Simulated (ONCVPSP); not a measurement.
# An ONCV potential for Cu, from input to tests

Do these settings give a usable potential? It is generated, then checked for transferability, scattering, ghosts and hardness.

The numbers are computed with ONCVPSP 4.0.1.1 (patched build) (LDA (Perdew-Wang 92), scalar-relativistic, spin-unpolarised reference atom).

### Step 1. The atom and the settings

The settings as typed:

```json
{"element": "copper (Cu, Z = 29)", "type": "optimised norm-conserving Vanderbilt (ONCV)", "frozen core": "[Ar]", "valence charge": "11", "reference configuration": "3d10 4s1", "partial waves": "4s: rc 2.35 bohr, ncon 3, nbas 6, qcut 2.2 1/bohr, 2 projectors, debl 3.4 Ha; p scattering state at 0.16 Ha: rc 2.55 bohr, ncon 4, nbas 9, qcut 3 1/bohr, 3 projectors, debl 2.6 Ha; 3d: rc 1.20 bohr, ncon 4, nbas 9, qcut 11 1/bohr, 2 projectors, debl 1 Ha", "local potential": "polynomial inside 0.95 bohr (lpopt 5, dvloc0 2 Ha)", "core correction": "Teter function, fcfact 2.5, rcfact 1.45"}
```

### Step 2. Generation

Cu.dat

```
# ATOM AND REFERENCE CONFIGURATION
# atsym  z   nc   nv     iexc    psfile
  Cu 29.00    5    2  -001012      upf
#
#   n    l    f
    1    0    2.00
    2    0    2.00
    2    1    6.00
    3    0    2.00
    3    1    6.00
    3    2   10.00
    4    0    1.00
#
# PSEUDOPOTENTIAL AND OPTIMIZATION
# lmax
    2
#
#   l,   rc,      ep,       ncon, nbas, qcut
    0    2.35    0.00    3    6    2.20
    1    2.55    0.16    4    9    3.00
    2    1.20    0.00    4    9   11.00
#
# LOCAL POTENTIAL
# lloc, lpopt,  rc(5),   dvloc0
    4    5    0.95    2.00
#
# VANDERBILT-KLEINMAN-BYLANDER PROJECTORs
# l, nproj, debl
    0    2    3.40
    1    3    2.60
    2    2    1.00
#
# MODEL CORE CHARGE
# icmod, fcfact, rcfact
    3    2.50    1.45
#
# LOG DERIVATIVE ANALYSIS
# epsh1, epsh2, depsh
   -2.00    5.00    0.02
#
# OUTPUT GRID
# rlmax, drl
    6.00    0.01
#
# TEST CONFIGURATIONS
# ncnf
    4
# nvcnf
#   n    l    f
    2
    3    2   10.00
    4    0    0.00
#
    2
    3    2    9.00
    4    0    0.00
#
    2
    3    2    8.00
    4    0    0.00
#
    2
    3    2    9.00
    4    0    1.00
#
```

On the command line:

```sh
$ oncvpsp.x < Cu.dat > Cu.out
```

Output in Cu.out (without the consistency checks and plot data):

```text
ONCVPSP  (Optimized Norm-Conservinng Vanderbilt PSeudopotential)
scalar-relativistic version 4.0.1.1, modified

#   n    l    f        energy (Ha)
    1    0    2.00    -3.2461996E+02
    2    0    2.00    -3.8968717E+01
    2    1    6.00    -3.3678021E+01
    3    0    2.00    -4.1949477E+00
    3    1    6.00    -2.6471307E+00
    3    2   10.00    -1.9566612E-01
    4    0    1.00    -1.7853985E-01

Reference configufation results
  iterations    39
  all-electron total energy (Ha)   -1.65226354D+03

Begin loop to  construct optimized pseudo wave functions
and semi-local pseudopoentials for all angular momenta

   Wellstate for l =  0  n =  7
     eigenvalue =   3.2215
     asymptotic potential =   3.7215
     half-point radius =  4.4438

Calculating optimized projector #   1

 for l=   0

    Fraction of norm inside rc  0.375310
    Optimizing pswf for qcut=   2.20 a_B^-1,  ecut=   2.42 Ha
    Residual kinetic energy error=  4.48D-03 Ha

    Energy error per electron        Cutoff
         Ha          eV             Ha
         0.01000     0.27211        1.41
         0.00100     0.02721        7.96
         0.00010     0.00272       17.48
         0.00001     0.00027       37.72

Calculating optimized projector #   2

 for l=   0

    Fraction of norm inside rc  0.140285
    Optimizing pswf for qcut=   2.20 a_B^-1,  ecut=   2.42 Ha
    Residual kinetic energy error=  3.83D-01 Ha

    Energy error per electron        Cutoff
         Ha          eV             Ha
         0.01000     0.27211       10.85
         0.00100     0.02721       22.41
         0.00010     0.00272       34.04
         0.00001     0.00027       63.82

WARNING wellstate: moderately localized bound state found for n= 4 l=  1
WARNING scattering state with energy  0.05000000
WARNING will be used for the first projector

   Wellstate for l =  1  n =  4
     eigenvalue =   0.0500
     asymptotic potential =   0.5500
     half-point radius =  5.1247

   Wellstate for l =  1  n =  6
     eigenvalue =   2.6500
     asymptotic potential =   3.1500
     half-point radius =  3.9584

   Wellstate for l =  1  n =  8
     eigenvalue =   5.2500
     asymptotic potential =   5.7500
     half-point radius =  4.4704

Calculating optimized projector #   1

 for l=   1

    Fraction of norm inside rc  0.330083
    Optimizing pswf for qcut=   3.01 a_B^-1,  ecut=   4.52 Ha
    Residual kinetic energy error=  1.72D-04 Ha

    Energy error per electron        Cutoff
         Ha          eV             Ha
         0.01000     0.27211        0.96
         0.00100     0.02721        1.72
         0.00010     0.00272        5.97
         0.00001     0.00027       36.86

Calculating optimized projector #   2

 for l=   1

    Fraction of norm inside rc  0.224497
    Optimizing pswf for qcut=   3.01 a_B^-1,  ecut=   4.52 Ha
    Residual kinetic energy error=  4.17D-02 Ha

    Energy error per electron        Cutoff
         Ha          eV             Ha
         0.01000     0.27211        7.34
         0.00100     0.02721       31.29
         0.00010     0.00272       51.71
         0.00001     0.00027       59.13

Calculating optimized projector #   3

 for l=   1

    Fraction of norm inside rc  0.138098
    Optimizing pswf for qcut=   3.01 a_B^-1,  ecut=   4.52 Ha
    Residual kinetic energy error=  6.12D-01 Ha

    Energy error per electron        Cutoff
         Ha          eV             Ha
         0.01000     0.27211        9.77
         0.00100     0.02721       21.04
         0.00010     0.00272       62.41
         0.00001     0.00027       71.70

   Wellstate for l =  2  n =  4
     eigenvalue =   0.8043
     asymptotic potential =   1.3043
     half-point radius =  3.5044

Calculating optimized projector #   1

 for l=   2

    Fraction of norm inside rc  0.703939
    Optimizing pswf for qcut=  10.99 a_B^-1,  ecut=  60.44 Ha
    Residual kinetic energy error=  3.58D-04 Ha

    Energy error per electron        Cutoff
         Ha          eV             Ha
         0.01000     0.27211       48.56
         0.00100     0.02721       56.56
         0.00010     0.00272      143.26
         0.00001     0.00027      282.18

Calculating optimized projector #   2

 for l=   2

    Fraction of norm inside rc  0.093036
    Optimizing pswf for qcut=  10.99 a_B^-1,  ecut=  60.44 Ha
    Residual kinetic energy error=  1.46D-04 Ha

    Energy error per electron        Cutoff
         Ha          eV             Ha
         0.01000     0.27211       44.33
         0.00100     0.02721       53.92
         0.00010     0.00272       62.80
         0.00001     0.00027      119.28

Construct Vanderbilt / Kleinmman-Bylander projectors

B matrix Hermiticity error, ll=   0
   1   2    9.7304E-05

  Orthonormal projector coefficients  9.2249E+00  1.3776E+00

B matrix Hermiticity error, ll=   1
   1   2   -8.1775E-05
   1   3   -5.0976E-05
   2   3   -1.5705E-04

  Orthonormal projector coefficients  7.2045E+00  2.5848E+00  6.3097E-01

B matrix Hermiticity error, ll=   2
   1   2    1.2011E-04

  Orthonormal projector coefficients -1.1253E+01 -3.9338E+00

Model core correction analysis
  based on d2Exc/dn_idn_j

d2excae - all-electron derivatives

   -2.406293D-02   -7.434485D-03
   -7.431552D-03   -3.348891D-02

d2excps - pseudofunction derivatives with no core correction

   -3.982776D-02   -8.782063D-03
   -8.779205D-03   -3.328715D-02

rms 2nd derivative error    7.940444E-03

rmatch, rhocmatch    0.6921   25.4939

Teter function model core charge with specified parameters

d2excps - pseudofunction derivatives with core correction

   -3.076591D-02   -8.365299D-03
   -8.362395D-03   -3.324877D-02

rms 2nd derivative error    3.417622E-03

Pseudoatom total energy  -48.955422

Diagnostic tests using Vanderbilt-Kleinman-Bylander pseudopotentials
  1 or more projectors used as specified by nproj input data

   l    rcore       rmatch      e in        delta e   norm test  slope test

   0   2.3592822   2.4309151  -0.1785398   0.0000353   1.0000425   1.0013266
   0   2.3592822   2.4309151   3.2214601   0.0003072   1.0000796   1.0000796

   1   2.5500790   2.6275049   0.0500000   0.0000006   1.0000368   1.0000368
   1   2.5500790   2.6275049   2.6500000   0.0000337   1.0001404   1.0001404
   1   2.5500790   2.6275049   5.2500000   0.0000023   1.0003219   1.0003219

   2   1.2000741   1.2365110  -0.1956661  -0.0000053   1.0001363   1.0001405
   2   1.2000741   1.2365110   0.8043339  -0.0000027   1.0002786   1.0002786

 Testing for bound ghosts
   n   l    E NL Schr. Eq   E Basis Diag.   E Cutoff

   1   0       -0.178505       -0.174386     22.47

   2   1       -0.028733       -0.007362     76.59

   3   2       -0.195671       -0.185756    307.69

 Testing for highly-localized positive-energy ghosts
       l    <radius>/rc     E Basis Diag.   E Cutoff

       0        0.425865        0.622855     22.47  WARNING - GHOST(+)

       1        0.436716        7.007077     76.59  WARNING - GHOST(+)

Test configuration 0

   n   l     f        eae           eps        diff
   1   0  2.0000 -324.61996195
   2   0  2.0000  -38.96871653
   2   1  6.0000  -33.67802090
   3   0  2.0000   -4.19494765
   3   1  6.0000   -2.64713068
   3   2 10.0000   -0.19566612   -0.19567139   -5.27D-06
   4   0  1.0000   -0.17853985   -0.17850458    3.53D-05

    Total energies and differences
      AE_ref= -1.65226354D+03  AE_tst= -1.65226354D+03  dif=  0.00D+00
      PS_ref= -4.89554222D+01  PS_tst= -4.89554222D+01  dif= -8.46D-13
      PSP excitation error=  8.46D-13

Test configuration 1

   n   l     f        eae           eps        diff
   1   0  2.0000 -324.93950587
   2   0  2.0000  -39.27851046
   2   1  6.0000  -33.98869132
   3   0  2.0000   -4.51415194
   3   1  6.0000   -2.96742625
   3   2 10.0000   -0.51474213   -0.51541681   -6.75D-04

    Total energies and differences
      AE_ref= -1.65226354D+03  AE_tst= -1.65195377D+03  dif=  3.10D-01
      PS_ref= -4.89554222D+01  PS_tst= -4.86456744D+01  dif=  3.10D-01
      PSP excitation error=  1.53D-05

Test configuration 2

   n   l     f        eae           eps        diff
   1   0  2.0000 -325.56606652
   2   0  2.0000  -39.91728589
   2   1  6.0000  -34.62600406
   3   0  2.0000   -5.13741963
   3   1  6.0000   -3.58579148
   3   2  9.0000   -1.10195248   -1.10659991   -4.65D-03

    Total energies and differences
      AE_ref= -1.65226354D+03  AE_tst= -1.65115671D+03  dif=  1.11D+00
      PS_ref= -4.89554222D+01  PS_tst= -4.78464161D+01  dif=  1.11D+00
      PSP excitation error= -2.18D-03

Test configuration 3

psatom: WARNING lschvkbb convergence error n,l,iter=   3   2   3
ea(ii),et,emin,emax -1.956714E-01 -2.152385E-01 -2.152385E-01 -2.152385E-01
run_config: WARNING for fully non-local PS atom, stg. 1
 WARNING no output for configuration 4

Test configuration 4

   n   l     f        eae           eps        diff
   1   0  2.0000 -325.16106617
   2   0  2.0000  -39.52375954
   2   1  6.0000  -34.23148671
   3   0  2.0000   -4.73655869
   3   1  6.0000   -3.18461242
   3   2  9.0000   -0.70584087   -0.70584147   -5.94D-07
   4   0  1.0000   -0.51184258   -0.51280736   -9.65D-04

    Total energies and differences
      AE_ref= -1.65226354D+03  AE_tst= -1.65182606D+03  dif=  4.37D-01
      PS_ref= -4.89554222D+01  PS_tst= -4.85181383D+01  dif=  4.37D-01
      PSP excitation error=  1.96D-04
```

Run time: 3.2 s. Hardware: 1 thread of Intel Xeon 6975P-C, shared host.

The projector energies used in the p channel were 0.050, 2.650, 5.250 Ha; the program set a typed value aside.

All-electron and pseudo partial waves u(r) = r·R(r), from the program's wave files:

| r (bohr) | 3d AE | 3d PS | 4s AE | 4s PS |
| --- | --- | --- | --- | --- |
| 0.128 | 0.1735 | 0.0344 | 0.1377 | 0.0329 |
| 0.255 | 0.5468 | 0.2267 | 0.0475 | 0.0668 |
| 0.382 | 0.8235 | 0.5733 | -0.1649 | 0.1028 |
| 0.510 | 0.9499 | 0.9188 | -0.2555 | 0.1413 |
| 0.638 | 0.9673 | 1.0918 | -0.2231 | 0.1814 |
| 0.765 | 0.9263 | 1.0656 | -0.1229 | 0.2216 |
| 0.893 | 0.8592 | 0.9310 | 0.0035 | 0.2615 |
| 1.020 | 0.7849 | 0.7985 | 0.1295 | 0.3001 |
| 1.148 | 0.7107 | 0.7107 | 0.2450 | 0.3384 |
| 1.275 | 0.6416 | 0.6416 | 0.3434 | 0.3767 |
| 1.402 | 0.5786 | 0.5785 | 0.4245 | 0.4163 |
| 1.530 | 0.5213 | 0.5212 | 0.4896 | 0.4582 |
| 1.658 | 0.4700 | 0.4700 | 0.5395 | 0.5010 |
| 1.785 | 0.4247 | 0.4246 | 0.5760 | 0.5422 |
| 1.912 | 0.3842 | 0.3841 | 0.6013 | 0.5784 |
| 2.040 | 0.3478 | 0.3477 | 0.6172 | 0.6060 |
| 2.168 | 0.3152 | 0.3152 | 0.6250 | 0.6219 |
| 2.295 | 0.2863 | 0.2863 | 0.6262 | 0.6260 |
| 2.422 | 0.2604 | 0.2604 | 0.6220 | 0.6219 |
| 2.550 | 0.2369 | 0.2369 | 0.6133 | 0.6133 |
| 2.678 | 0.2158 | 0.2157 | 0.6010 | 0.6010 |
| 2.805 | 0.1968 | 0.1968 | 0.5861 | 0.5861 |
| 2.932 | 0.1797 | 0.1797 | 0.5690 | 0.5690 |
| 3.060 | 0.1641 | 0.1641 | 0.5501 | 0.5501 |
| 3.188 | 0.1499 | 0.1499 | 0.5300 | 0.5301 |
| 3.315 | 0.1372 | 0.1372 | 0.5093 | 0.5093 |

Densities times 4π (e/bohr³); a dash where the program caps the true core:

| r (bohr) | pseudo valence | true core | model core |
| --- | --- | --- | --- |
| 0.128 | 0.7865 | – | 60.53 |
| 0.382 | 22.6 | 74.99 | 40.05 |
| 0.638 | 29.37 | 31.64 | 16.79 |
| 0.893 | 10.96 | 9.708 | 4.082 |
| 1.148 | 3.92 | 2.423 | 0.4474 |
| 1.402 | 1.791 | 0.5826 | 0.00731 |
| 1.658 | 0.8951 | 0.1391 | 0.001334 |
| 1.912 | 0.4952 | 0.03411 | 0.0001112 |
| 2.168 | 0.2937 | 0.008459 | 5.886e-05 |
| 2.422 | 0.1815 | 0.002164 | 6.514e-06 |
| 2.678 | 0.1153 | 0.0005571 | 6.054e-06 |
| 2.932 | 0.07523 | 0.0001473 | 7.013e-07 |
| 3.188 | 0.04977 | 3.907e-05 | 0 |

### Step 3. The configuration tests of the same run

1 test gave no usable energy difference (3d8 4s0).

Excitation and ionisation energies from 3d10 4s1, with the error of the potential.

| valence configuration | charge | ΔE all-electron (eV) | error AE − PS (meV) |
| --- | --- | --- | --- |
| 3d10 4s0 | +1 | 8.429 | +0.4 |
| 3d9 4s0 | +2 | 30.118 | -59 |
| 3d9 4s1 | +1 | 11.904 | +5.3 |

### Step 4. Does it scatter like the atom?

Taken from the files of the generation run. The phase is arctan(r·R′/R) of the radial function R, unwrapped, with energies in Ha. A pole is an energy at which the radial function vanishes at the test radius. The pseudo phase is shifted by a multiple of π to meet the all-electron one at the reference energy. Levels narrower than the energy grid can be missing from the poles. The last column is the largest difference on the grid between −0.5 and +0.5 Ha.

| channel | radius (bohr) | reference (Ha) | poles AE | poles PS | window around the reference with phases within 0.05 rad (Ha) | largest difference near zero (rad) |
| --- | --- | --- | --- | --- | --- | --- |
| s | 2.39 | -0.18 | 0.91 | 0.58, 0.98 | below 0.5 | 0.012 |
| p | 2.58 | 0.05 | 1.14 | 1.14 | the whole range | 0.001 |
| d | 1.21 | -0.20 | 0.90 | 0.90 | the whole range | 0.000 |

Phases (rad) along the scan:

| E (Ha) | s AE | s PS | p AE | p PS |
| --- | --- | --- | --- | --- |
| -1.98 | 1.259 | 1.256 | 1.318 | 1.316 |
| -1.62 | 1.198 | 1.195 | 1.279 | 1.278 |
| -1.26 | 1.094 | 1.089 | 1.221 | 1.220 |
| -0.90 | 0.869 | 0.863 | 1.118 | 1.117 |
| -0.54 | 0.215 | 0.208 | 0.887 | 0.886 |
| -0.18 | -0.857 | -0.857 | 0.150 | 0.150 |
| 0.18 | -1.293 | -1.298 | -0.958 | -0.958 |
| 0.54 | -1.468 | -1.514 | -1.344 | -1.344 |
| 0.90 | -1.569 | -4.691 | -1.501 | -1.502 |
| 1.26 | -1.649 | -4.780 | -1.600 | -1.601 |
| 1.62 | -1.734 | -4.867 | -1.690 | -1.691 |
| 1.98 | -1.856 | -4.990 | -1.814 | -1.814 |
| 2.34 | -2.115 | -5.248 | -2.095 | -2.096 |
| 2.70 | -2.970 | -6.104 | -3.256 | -3.255 |
| 3.06 | -4.050 | -7.191 | -4.237 | -4.237 |
| 3.42 | -4.377 | -7.518 | -4.471 | -4.471 |
| 3.78 | -4.506 | -7.647 | -4.567 | -4.568 |
| 4.14 | -4.575 | -7.718 | -4.623 | -4.623 |
| 4.50 | -4.621 | -7.765 | -4.662 | -4.662 |
| 4.86 | -4.655 | -7.802 | -4.693 | -4.693 |

### Step 5. Plane-wave cutoff and ghosts

Read off the output, the cutoffs (Ha) at which the residual kinetic energy of the hardest occupied pseudo-wave falls to 1 and 0.1 mHa per electron: 57 Ha and 143 Ha.

The program's own ghost test: no bound ghost flagged; GHOST(+) flagged for s at 16.9 eV, p at 190.7 eV.

Cutoff (Ha) at which the first wave of each channel reaches a given error (Ha per electron):

| error | s | p | d |
| --- | --- | --- | --- |
| 1.0e-02 | 1.4 | 1.0 | 48.6 |
| 3.2e-03 | 2.8 | 1.3 | 52.8 |
| 1.0e-03 | 8.0 | 1.7 | 56.6 |
| 3.2e-04 | 14.6 | 3.6 | 62.5 |
| 1.0e-04 | 17.5 | 6.0 | 143.3 |
| 3.2e-05 | 25.9 | 21.2 | 210.8 |
| 1.0e-05 | 37.7 | 36.9 | 282.2 |

### Step 6. Outcome

```
                                                quantity                                   value
  cutoffs for 1 and 0.1 mHa per electron, occupied waves                        57 Ha and 143 Ha
                                            bound ghosts                              none found
                                          GHOST(+) flags                 s at 17 eV, p at 191 eV
                            largest test error (AE − PS)  -59 meV, for 3d9 4s0 (1 test unsolved)
largest phase difference near zero energy, channels read                               0.012 rad
 rms error of d²Exc/dn², without and with the model core                       7.94 and 3.42 mHa
                 projector energies reset by the program               p: 0.050, 2.650, 5.250 Ha
```

What this shows: By total energies transferability is fair where solved: the largest error is 59 meV on 30.1 eV, for 3d9 4s0. Of the tests 1 gave no usable energy difference, which is a warning in itself. The potential is hard: the looser tolerance needs 57 Ha. The tighter tolerance needs 143 Ha, and converged work needs a cutoff nearer that. At the looser tolerance the 3d wave is the slowest; 4s needs 8 Ha. It is free of bound ghosts as far as tested. Near zero energy the phases of the channels with partial waves agree within 0.012 rad. The pseudo curves have a pole with no partner nearby in the atom's: s at 0.58 Ha. At positive energy that is a spurious or a displaced resonance. The program also flags highly localised states, GHOST(+) (s, p).
